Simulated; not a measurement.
# Si3O: the cost of one run

Method: DFT PBEsol, scalar-relativistic, plane waves, PAW.

4 further runs of the same task are left out: 4 set aside as unsound or not needed. Runs told in other sessions of the task aren't counted.

**1. The system as given**

It takes space group R-3c (No. 167, trigonal). Conventional cell: a = 5.483 Å, b = 5.483 Å, c = 11.526 Å, α = 90.00°, β = 90.00°, γ = 120.00°. Around Si (site symmetry 2) lie 2 O at 2.23 Å and 4 Si at 2.50 to 2.59 Å. Around O (site symmetry -3) lie 6 Si at 2.23 Å.

Structure file:

```xyz
8
Lattice="2.7416 1.5828 3.8420 -2.7416 1.5828 3.8420 0.0000 -3.1657 3.8420" Properties=species:S:1:pos:R:3 pbc="T T T"
Si   -1.2456   -1.5828    4.8025
Si    1.9936   -0.2873    4.8025
Si   -0.7480    1.8701    4.8025
Si    1.2456    1.5828    6.7235
Si   -1.9936    0.2873    6.7235
Si    0.7480   -1.8701    6.7235
O     0.0000    0.0000    5.7630
O     0.0000    0.0000    0.0000
```

This is a trial structure built by rule; it need not be a known or stable form of this composition.

It is the result of an earlier relaxation at this level (volume 12.50 Å³/atom; gap on the mesh: none (metal)).

It is a trial structure (swap of Zr by Si in Zr3O), so another structure or a mixture of phases may lie lower.

**2. Phonons at Γ, at rest**

Input file input.yaml:

```yaml
crystal:
  lattice:
    - [2.7415720601, 1.582847367, 3.8419834842]
    - [-2.7415720601, 1.582847367, 3.8419834842]
    - [0.0, -3.1656947337, 3.8419834842]
  atoms:
    - { symbol: Si, position: [0.0228300114, 0.4771699886, 0.75] }
    - { symbol: Si, position: [0.75, 0.0228300114, 0.4771699886] }
    - { symbol: Si, position: [0.4771699886, 0.75, 0.0228300114] }
    - { symbol: Si, position: [0.9771699886, 0.5228300114, 0.25] }
    - { symbol: Si, position: [0.25, 0.9771699886, 0.5228300114] }
    - { symbol: Si, position: [0.5228300114, 0.25, 0.9771699886] }
    - { symbol: O, position: [0.5, 0.5, 0.5] }
    - { symbol: O, position: [0.0, 0.0, 0.0] }
basis:
  ecutwfc: 420
kpoints:
  mp_grid: { grid: [12, 12, 12] }
hamiltonian:
  xc: pbesol
scf:
  occupations: { method: fermi_dirac, width: 0.15 }
output:
  eigenvalues: true
phonons:
  method: dfpt
  eigenvectors: true
```

Command:

```bash
> dft run input.yaml --threads 2 --pin off --max-ram 6144MiB --backend cpu --events-out ev --progress --plain --runs-dir out
```

What time and memory should one allow on 2 threads of Oxide Virtual Turin-like (Zen 5), shared host?

About 8.4 min, with a peak of 3 GiB.
